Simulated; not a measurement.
# CdGaC2N2: what a guessed cell relaxes into, part 2 of 4

Where does this trial cell of CdGaC2N2 go when cell and atoms are let free?

DFT PBE, scalar-relativistic, plane waves, PAW.

### Step 4. A loose first relaxation

The input, input.yaml:

```yaml
crystal:
  lattice:
    - [4.19163171, 0.0, 0.0]
    - [1.97641763, 4.03142214, 0.0]
    - [1.52044985, 0.49422155, 9.25649938]
  atoms:
    - { symbol: Cd, position: [0.5, 0.5, 0.5] }
    - { symbol: Ga, position: [0.0, 0.0, 0.0] }
    - { symbol: C, position: [0.1835964, 0.8164036, 0.8164036] }
    - { symbol: C, position: [0.8164036, 0.1835964, 0.1835964] }
    - { symbol: "N", position: [0.29689164, 0.70310836, 0.70310836] }
    - { symbol: "N", position: [0.70310836, 0.29689164, 0.29689164] }
basis:
  ecutwfc: 420
kpoints:
  mp_grid: { grid: [6, 4, 2] }
hamiltonian:
  xc: pbe
scf:
  occupations: { method: gaussian, width: 0.1 }
  lower_state_search: "off"
output:
  forces: true
  stress: true
  eigenvalues: true
relax:
  adjacent_minimum: "off"
  f_tol: 0.04
  max_steps: 70
  cell: { stress_tol: 0.4 }
```

Command:

```bash
$ dft run input.yaml --threads 1 --pin off --max-ram 2560MiB --backend cpu --events-out ev --progress --plain --runs-dir out
```

Standard output:

```text
Warning: RAYON_NUM_THREADS=1 ignored (pool sized by the plan → 1); use --threads N
Engine: dft, x86_64-unknown-linux-gnu
Pseudopotentials: kind: paw
Pseudopotential: Cd, paw, valence charge 20, recommended cutoff 420 eV (normal), Cd.paw
Pseudopotential: Ga, paw, valence charge 13, recommended cutoff 420 eV (normal), Ga.paw
Pseudopotential: C, paw, valence charge 4, recommended cutoff 420 eV (normal), C.paw
Pseudopotential: N, paw, valence charge 5, recommended cutoff 420 eV (normal), N.paw
Functional definition: PBE
  parameter kappa = 0.804
  parameter beta = 0.06672455060314922
  exchange = pbe_x(kappa = kappa, mu = beta*pi^2/3)
  correlation = pbe_c(beta = beta)
Crystal: 6 atoms, lattice volume = 156.419 Å³
Basis set: ecut = 420 eV, 3057 PW (Γ), exchange–correlation on 60×64×128 points (8 copies of the dense FFT grid, shifted against one another)
Bands: 32, of which v1, the nominal top of the filled ones, is band 26 counted from 1 (25 counted from 0)
Symmetry: 2 space group operations
Space group: P-1 (ITA 2), of the structure as read, at distance tolerance 5.4e-5 Å
k-points: 28 of 48
Non-local potential: Cd, projectors of the file, l = 0: 3, l = 1: 2, l = 2: 2, l = 3: 1
Non-local potential: Ga, projectors of the file, l = 0: 2, l = 1: 2, l = 2: 3, l = 3: 1
Non-local potential: C, projectors of the file, l = 0: 2, l = 1: 2, l = 2: 1
Non-local potential: N, projectors of the file, l = 0: 2, l = 1: 2, l = 2: 1
PAW form: soft (Blöchl's): semilocal exchange-correlation on the pseudo side does not see the compensation charge
PAW one-centre angular grid: Cd, 590 points (default); XC on 64 Gauss nodes
PAW one-centre angular grid: Ga, 590 points (default); XC on 64 Gauss nodes
PAW one-centre angular grid: C, 110 points (default); XC on 64 Gauss nodes
PAW one-centre angular grid: N, 110 points (default); XC on 64 Gauss nodes
Initial density: superposition of atomic densities (neutral atoms: chi_scale 0, normalization atom), corrected by the library's trained network
Initial wavefunctions: pseudopotential atomic-orbital guess
Functional: x = pbe(κ = 0.804, μ = 0.2195149727645171), c = pbe(β = 0.06672455060314922)
SCF iter   1: F=—  HF=-13300.796671 eV  |F-HF|=—  |Δ(HF+E_count)|=         —  Δρ=1.34e-2  dr2=1.29e0  ethr=1.77e-3  ⟨swp⟩=6.1  Hψ=4162  notcnv=0
preconditioner: auto → LDOS  [metal: Δε(μ)=0.060 eV  Ē_g=12.436 eV  σ=0.100 eV  W_gap=0.33  n_scr=32 (ndim 8)  ℏωp=19.5 eV  f_vac=0.237  D(μ)=5.08/eV (n_scr^D=36)  β→1.0]
SCF iter   2: F=—  HF=-13300.704447 eV  |F-HF|=—  |Δ(HF+E_count)|=   9.22e-2  Δρ=5.31e-3  dr2=1.33e-1  ethr=1.77e-3  ⟨swp⟩=2.0  Hψ=1254  notcnv=0  defer=31
SCF iter   3: F=—  HF=-13300.722018 eV  |F-HF|=—  |Δ(HF+E_count)|=   1.76e-2  Δρ=6.73e-3  dr2=1.10e-1  ethr=2.61e-4  ⟨swp⟩=2.0  Hψ=1562  notcnv=0  defer=31
SCF iter   4: F=—  HF=-13300.689734 eV  |F-HF|=—  |Δ(HF+E_count)|=   3.23e-2  Δρ=1.32e-3  dr2=4.09e-3  ethr=2.15e-4  ⟨swp⟩=2.0  Hψ=1561  notcnv=0  defer=31
SCF iter   5: F=—  HF=-13300.689151 eV  |F-HF|=—  |Δ(HF+E_count)|=   5.83e-4  Δρ=7.10e-4  dr2=8.04e-4  ethr=8.01e-6  ⟨swp⟩=2.0  Hψ=1406  notcnv=0  defer=31
SCF iter   6: F=—  HF=-13300.689070 eV  |F-HF|=—  |Δ(HF+E_count)|=   8.08e-5  Δρ=3.12e-4  dr2=1.54e-4  ethr=1.58e-6  ⟨swp⟩=2.3  Hψ=1514  notcnv=0  defer=31
SCF iter   7: F=—  HF=-13300.689077 eV  |F-HF|=—  |Δ(HF+E_count)|=   6.07e-6  Δρ=1.23e-4  dr2=2.31e-5  ethr=3.02e-7  ⟨swp⟩=2.4  Hψ=1437  notcnv=0  defer=31
SCF iter   8: F=—  HF=-13300.689064 eV  |F-HF|=—  |Δ(HF+E_count)|=   1.26e-5  Δρ=2.28e-5  dr2=1.59e-6  ethr=4.52e-8  ⟨swp⟩=2.1  Hψ=1297  notcnv=0  defer=31
SCF iter   9: F=—  HF=-13300.689064 eV  |F-HF|=—  |Δ(HF+E_count)|=   2.57e-7  Δρ=1.20e-5  dr2=3.33e-7  ethr=3.11e-9  ⟨swp⟩=2.0  Hψ=1214  notcnv=0  defer=31
SCF iter  10: F=—  HF=-13300.689064 eV  |F-HF|=—  |Δ(HF+E_count)|=  5.06e-10  Δρ=5.56e-6  dr2=1.02e-7  ethr=1.96e-10  ⟨swp⟩=10.4  Hψ=3619  notcnv=0
SCF iter  11: F=-13300.689064 eV  HF=-13300.689064 eV  |F-HF|=7.11e-9  |Δ(HF+E_count)|=   9.26e-9  Δρ=2.09e-6  dr2=1.36e-8  ethr=1.96e-10  ⟨swp⟩=4.1  Hψ=2711  notcnv=0
SCF 1 converged in 11 iterations: F = -13300.689064 eV  dr2 = 1.36e-8
relax step   1: F+E_penalty+E_count = -13300.68906411 eV  Δ(F+E_penalty+E_count) = +0.000e0 eV  max|allowed force component| = 2.221e0 eV/Å  Δτ_max = 0.0000 Å  P = -0.123 GPa  Ω = 156.419 Å³  (11 SCF iters, dr2 threshold 1.00e-7 eV, accepted)
[... from here on, the SCF cycles and remarks between the steps are left out ...]
relax step   2: F+E_penalty+E_count = -13301.08720037 eV  Δ(F+E_penalty+E_count) = -3.981e-1 eV  max|allowed force component| = 5.826e-1 eV/Å  Δτ_max = 0.0363 Å  P = -1.334 GPa  Ω = 147.730 Å³  energy of the carried Pulay correction = +1.134e-2 eV  (9 SCF iters, dr2 threshold 6.00e-7 eV, accepted)
relax step   3: F+E_penalty+E_count = -13301.55358149 eV  Δ(F+E_penalty+E_count) = -4.664e-1 eV  max|allowed force component| = 9.767e-1 eV/Å  Δτ_max = 0.0784 Å  P = -1.200 GPa  Ω = 139.715 Å³  energy of the carried Pulay correction = +2.239e-2 eV  (9 SCF iters, dr2 threshold 6.00e-7 eV, accepted)
relax step   4: F+E_penalty+E_count = -13302.02618339 eV  Δ(F+E_penalty+E_count) = -4.726e-1 eV  max|allowed force component| = 1.821e-1 eV/Å  Δτ_max = 0.0933 Å  P = -0.760 GPa  Ω = 133.163 Å³  energy of the carried Pulay correction = +3.188e-2 eV  (8 SCF iters, dr2 threshold 6.00e-7 eV, accepted)
relax step   5: F+E_penalty+E_count = -13302.37574168 eV  Δ(F+E_penalty+E_count) = -3.496e-1 eV  max|allowed force component| = 2.470e-1 eV/Å  Δτ_max = 0.0488 Å  P = -0.795 GPa  Ω = 125.533 Å³  energy of the carried Pulay correction = +4.349e-2 eV  (7 SCF iters, dr2 threshold 6.00e-7 eV, accepted)
relax step   6: F+E_penalty+E_count = -13302.64519309 eV  Δ(F+E_penalty+E_count) = -2.695e-1 eV  max|allowed force component| = 2.010e-1 eV/Å  Δτ_max = 0.0351 Å  P = -0.720 GPa  Ω = 116.815 Å³  energy of the carried Pulay correction = +5.755e-2 eV  (7 SCF iters, dr2 threshold 6.00e-7 eV, accepted)
relax step   7: F+E_penalty+E_count = -13302.83412558 eV  Δ(F+E_penalty+E_count) = -1.889e-1 eV  max|allowed force component| = 2.374e-1 eV/Å  Δτ_max = 0.0607 Å  P = -0.294 GPa  Ω = 108.837 Å³  energy of the carried Pulay correction = +7.124e-2 eV  (7 SCF iters, dr2 threshold 6.00e-7 eV, accepted)
relax step   8: F+E_penalty+E_count = -13302.96979146 eV  Δ(F+E_penalty+E_count) = -1.357e-1 eV  max|allowed force component| = 1.179e-1 eV/Å  Δτ_max = 0.0612 Å  P = -0.875 GPa  Ω = 104.636 Å³  energy of the carried Pulay correction = +7.878e-2 eV  (8 SCF iters, dr2 threshold 6.00e-7 eV, accepted)
relax step   9: F+E_penalty+E_count = -13303.09630250 eV  Δ(F+E_penalty+E_count) = -1.265e-1 eV  max|allowed force component| = 7.155e-2 eV/Å  Δτ_max = 0.0401 Å  P = +0.068 GPa  Ω = 99.463 Å³  energy of the carried Pulay correction = +8.840e-2 eV  (7 SCF iters, dr2 threshold 6.00e-7 eV, accepted)
relax step  10: F+E_penalty+E_count = -13303.15992454 eV  Δ(F+E_penalty+E_count) = -6.362e-2 eV  max|allowed force component| = 1.481e-1 eV/Å  Δτ_max = 0.0437 Å  P = -0.277 GPa  Ω = 96.123 Å³  energy of the carried Pulay correction = +9.482e-2 eV  (10 SCF iters, dr2 threshold 6.00e-7 eV, accepted)
relax step  11: F+E_penalty+E_count = -13303.14328525 eV  Δ(F+E_penalty+E_count) = +1.664e-2 eV  max|allowed force component| = 7.788e-1 eV/Å  Δτ_max = 0.0631 Å  P = +2.689 GPa  Ω = 94.375 Å³  energy of the carried Pulay correction = +9.824e-2 eV  (10 SCF iters, dr2 threshold 6.00e-7 eV, rejected (line search))
relax step  12: F+E_penalty+E_count = -13303.18335659 eV  Δ(F+E_penalty+E_count) = -2.343e-2 eV  max|allowed force component| = 6.127e-2 eV/Å  Δτ_max = 0.0308 Å  P = -0.422 GPa  Ω = 96.874 Å³  energy of the carried Pulay correction = +9.336e-2 eV  (10 SCF iters, accepted)
relax step  13: F+E_penalty+E_count = -13303.19315005 eV  Δ(F+E_penalty+E_count) = -9.793e-3 eV  max|allowed force component| = 3.008e-1 eV/Å  Δτ_max = 0.0817 Å  P = -0.182 GPa  Ω = 95.527 Å³  energy of the carried Pulay correction = +9.598e-2 eV  (8 SCF iters, dr2 threshold 6.00e-7 eV, accepted)
relax step  14: F+E_penalty+E_count = -13303.19610533 eV  Δ(F+E_penalty+E_count) = -2.955e-3 eV  max|allowed force component| = 4.249e-2 eV/Å  Δτ_max = 0.0915 Å  P = +0.042 GPa  Ω = 95.287 Å³  energy of the carried Pulay correction = +9.645e-2 eV  (8 SCF iters, dr2 threshold 6.00e-7 eV, accepted)
relax step  15: F+E_penalty+E_count = -13303.19718875 eV  Δ(F+E_penalty+E_count) = -1.083e-3 eV  max|allowed force component| = 2.524e-2 eV/Å  Δτ_max = 0.0281 Å  P = -0.047 GPa  Ω = 95.643 Å³  energy of the carried Pulay correction = +9.575e-2 eV  (7 SCF iters, dr2 threshold 1.13e-7 eV, accepted)
relax step  16: F+E_penalty+E_count = -13303.27669168 eV  Δ(F+E_penalty+E_count) = -7.950e-2 eV  max|allowed force component| = 1.940e-2 eV/Å  Δτ_max = 0.0000 Å  P = +0.812 GPa  Ω = 95.643 Å³  stress off target by 2.92e0 GPa  SCF on the basis re-selected at this cell (its energy is not comparable with the rows above)  (9 SCF iters)
relax step  17: F+E_penalty+E_count = -13303.30911735 eV  Δ(F+E_penalty+E_count) = -3.243e-2 eV  max|allowed force component| = 6.760e-1 eV/Å  Δτ_max = 0.0906 Å  P = -0.073 GPa  Ω = 95.214 Å³  energy of the carried Pulay correction = +9.897e-4 eV  (8 SCF iters, dr2 threshold 6.00e-7 eV, accepted)
relax step  18: F+E_penalty+E_count = -13303.31585847 eV  Δ(F+E_penalty+E_count) = -6.741e-3 eV  max|allowed force component| = 8.563e-2 eV/Å  Δτ_max = 0.0382 Å  P = +0.210 GPa  Ω = 96.062 Å³  energy of the carried Pulay correction = -8.148e-4 eV  (7 SCF iters, dr2 threshold 6.00e-7 eV, accepted)
relax step  19: F+E_penalty+E_count = -13303.31474350 eV  Δ(F+E_penalty+E_count) = +1.115e-3 eV  max|allowed force component| = 1.374e-1 eV/Å  Δτ_max = 0.0090 Å  P = -0.294 GPa  Ω = 96.664 Å³  energy of the carried Pulay correction = -2.088e-3 eV  (6 SCF iters, dr2 threshold 6.00e-7 eV, accepted)
relax step  20: F+E_penalty+E_count = -13303.31586528 eV  Δ(F+E_penalty+E_count) = -1.122e-3 eV  max|allowed force component| = 3.341e-2 eV/Å  Δτ_max = 0.0165 Å  P = +0.052 GPa  Ω = 96.267 Å³  energy of the carried Pulay correction = -1.244e-3 eV  (6 SCF iters, dr2 threshold 6.00e-7 eV, accepted)
relax step  21: F+E_penalty+E_count = -13303.32288890 eV  Δ(F+E_penalty+E_count) = -7.024e-3 eV  max|allowed force component| = 3.455e-2 eV/Å  Δτ_max = 0.0000 Å  P = +0.150 GPa  Ω = 96.267 Å³  stress off target by 4.02e-1 GPa  SCF on the basis re-selected at this cell (its energy is not comparable with the rows above)  (6 SCF iters)
relax step  22: F+E_penalty+E_count = -13303.32354264 eV  Δ(F+E_penalty+E_count) = -6.537e-4 eV  max|allowed force component| = 4.539e-3 eV/Å  Δτ_max = 0.0138 Å  P = +0.026 GPa  Ω = 96.427 Å³  energy of the carried Pulay correction = -3.459e-4 eV  (5 SCF iters, dr2 threshold 4.04e-7 eV, accepted)
relax step  23: F+E_penalty+E_count = -13303.32395300 eV  Δ(F+E_penalty+E_count) = -4.104e-4 eV  max|allowed force component| = 4.364e-3 eV/Å  Δτ_max = 0.0000 Å  P = +0.028 GPa  Ω = 96.427 Å³  stress off target by 9.88e-2 GPa  SCF on the basis re-selected at this cell (its energy is not comparable with the rows above)  (6 SCF iters)
basis re-selected at this cell: Δ(F+E_penalty+E_count) = -4.104e-4 eV, ΔP = +0.002 GPa vs the last step (what re-selecting the basis moved, of the pressure what is left beyond the Pulay correction that the steps carried, after the strain that the cell walked since its last selection, with what the two solves' SCF thresholds leave and, on support functions, any second-order correction that the steps lacked; it is no measure of the basis error at this ecutwfc). This SCF's stress stands 9.88e-2 GPa from its target on what of the cell is left free (relax.cell.stress_tol is 4.00e-1 GPa) and its largest allowed force component is 4.36e-3 eV/Å (relax.f_tol is 4.00e-2 eV/Å): within both
SCF converged after 6 iterations
Free energy (F): -13303.323953 eV
Harris-Foulkes:  -13303.323953 eV  (|F-HF|=5.11e-10)
Internal energy: -13303.310199 eV  (E = F + TS)
E sigma→0 (E₀):  -13303.317076 eV
Entropy (-TS):   -0.013754 eV (-2.292 meV/atom)
Fermi energy:    5.936453 eV
--- Per-component energies (eV) ---
  E_band       = -670.579345
  E_kinetic    = 1046.079878
  E_local      = -7103.378309  (includes V_loc(G=0)·N_el)
  E_nonlocal   = 611.532806
  E_hartree    = 3160.820467
  E_xc         = -452.912996
  E_vxc        = -538.790039  (∫ρ·V_xc dr)
  E_paw        = -6527.797917  (= ΣΔE_a)
  E_vpaw       = -1007.664730  (= ΣTr[D̂ρ^β])
  E_aug_tail   = 0.000055  (compensation charges beyond the density's cutoff)
  E_ewald      = -4037.654182
  E_smearing   = -0.013754  (= −TS)
  E_closure    = -0.000000  (closes the sum)
  Σ components = -13303.323953   (vs F -13303.323953, Δ=0.00e0)
--- Forces (eV/Å), atoms counted from 1 ---
  atom   1  Cd     0.00000000     0.00000000     0.00000000
  atom   2  Ga     0.00000000     0.00000000     0.00000000
  atom   3  C      0.00111787    -0.00436356     0.00080757
  atom   4  C     -0.00111787     0.00436356    -0.00080757
  atom   5  N     -0.00062788     0.00240596     0.00161410
  atom   6  N      0.00062788    -0.00240596    -0.00161410
  max |Σ_I F_I| component: 0.00e0 eV/Å
--- Stress (GPa, compression-positive) ---
        0.003941       0.001748      -0.000107
        0.001748       0.043035      -0.058849
       -0.000107      -0.058848       0.036570
  P = ⅓ Tr σ = 0.0278 GPa (0.278 kbar)
--- Band table (eV; the first three rows and the last of 28) ---
  k-point 0: bands = ["-96.4761", "-57.5893", "-57.5841", "-57.4224", "-12.0736", "-12.0401", "-9.0880", "-8.9158", "-8.9062", "-8.7825", "-8.7681", "-4.0633", "-2.9702", "-2.6570", "-2.6089", "-2.0996", "-2.0814", "-2.0792", "-1.3674", "0.4783", "3.2488", "3.2819", "3.3189", "3.3506", "3.8004", "5.9498", "10.9727", "11.1257", "11.1811", "11.7835", "11.8217", "14.2792"]
[... 3 lines left out ...]
--- Relaxed structure (20 steps of the walk, 19 accepted, 3 SCFs on fresh bases) ---
  F+E_penalty+E_count = -13303.32395300 eV   max|allowed force component| = 4.364e-3 eV/Å   (the final SCF, on the basis selected at the relaxed cell)
  cell:  # Å, volume = 96.4273 Å³
    - [3.1783481026400806, 0.038882281688133895, 0.08154310145043725]
    - [1.5360352628848122, 2.7227292469692275, -0.42769248221526845]
    - [1.3375552561247301, -0.7246591477133149, 11.382556562248283]
  atoms:
    - { symbol: Cd, position: [0.5, 0.5, 0.49999999999999994] }
    - { symbol: Ga, position: [0.0, 0.0, 0.0] }
    - { symbol: C, position: [0.17741711166311047, 0.8238533172926799, 0.8208820789289537] }
    - { symbol: C, position: [0.8225828883368893, 0.1761466827073201, 0.17911792107104615] }
    - { symbol: N, position: [0.2825168313552744, 0.7180521455816302, 0.7154212333141061] }
    - { symbol: N, position: [0.7174831686447252, 0.28194785441837, 0.2845787666858934] }
```

It took 2.6 min on 1 thread of Intel Xeon at 2.80GHz (Skylake/Cascade Lake), shared host; peak memory 0.55 GiB.

Step by step:

| step | E - E(step 1) (eV/cell) | largest force component (eV/Å) | pressure (GPa) | volume (Å³) |
| --- | --- | --- | --- | --- |
| 1 | 0.0000 | 2.2209 | -0.12 | 156.42 |
| 2 | -0.3981 | 0.5826 | -1.33 | 147.73 |
| 3 | -0.8645 | 0.9767 | -1.20 | 139.71 |
| 4 | -1.3371 | 0.1821 | -0.76 | 133.16 |
| 5 | -1.6867 | 0.2470 | -0.80 | 125.53 |
| 6 | -1.9561 | 0.2010 | -0.72 | 116.82 |
| 7 | -2.1451 | 0.2374 | -0.29 | 108.84 |
| 8 | -2.2807 | 0.1179 | -0.88 | 104.64 |
| 9 | -2.4072 | 0.0716 | 0.07 | 99.46 |
| 10 | -2.4709 | 0.1481 | -0.28 | 96.12 |
| 11 | -2.4542 | 0.7788 | 2.69 | 94.37 |
| 12 | -2.4943 | 0.0613 | -0.42 | 96.87 |
| 13 | -2.5041 | 0.3008 | -0.18 | 95.53 |
| 14 | -2.5070 | 0.0425 | 0.04 | 95.29 |
| 15 | -2.5081 | 0.0252 | -0.05 | 95.64 |
| 16 | -2.5876 | 0.0194 | 0.81 | 95.64 |
| 17 | -2.6201 | 0.6760 | -0.07 | 95.21 |
| 18 | -2.6268 | 0.0856 | 0.21 | 96.06 |
| 19 | -2.6257 | 0.1374 | -0.29 | 96.66 |
| 20 | -2.6268 | 0.0334 | 0.05 | 96.27 |
| 21 | -2.6338 | 0.0345 | 0.15 | 96.27 |
| 22 | -2.6345 | 0.0045 | 0.03 | 96.43 |
| 23 | -2.6349 | 0.0044 | 0.03 | 96.43 |

Step 1 is the start. Steps 16, 21, 23 each repeat the geometry before them on a plane-wave basis chosen anew, so the energy can jump there without any move. Step 11 was tried and not accepted.

|  | before | after | change |
| --- | --- | --- | --- |
| a (Å) | 4.192 | 3.180 | -24.1 % |
| b (Å) | 4.490 | 3.155 | -29.7 % |
| c (Å) | 9.394 | 11.484 | +22.3 % |
| α (°) | 83.19 | 97.59 | +17.3 % |
| β (°) | 80.69 | 81.89 | +1.5 % |
| γ (°) | 63.88 | 60.42 | -5.4 % |
| volume (Å³/atom) | 26.07 | 16.07 | -38.4 % |
| shortest distance (Å) | 1.170 | 1.166 | -0.4 % |
| space group (0.01 Å) | P-1 | P-1 | same |

Forces and stress were held to the start's 2 operations: a distortion of lower symmetry was not tested.

(Part 2 of 4 ends here.)
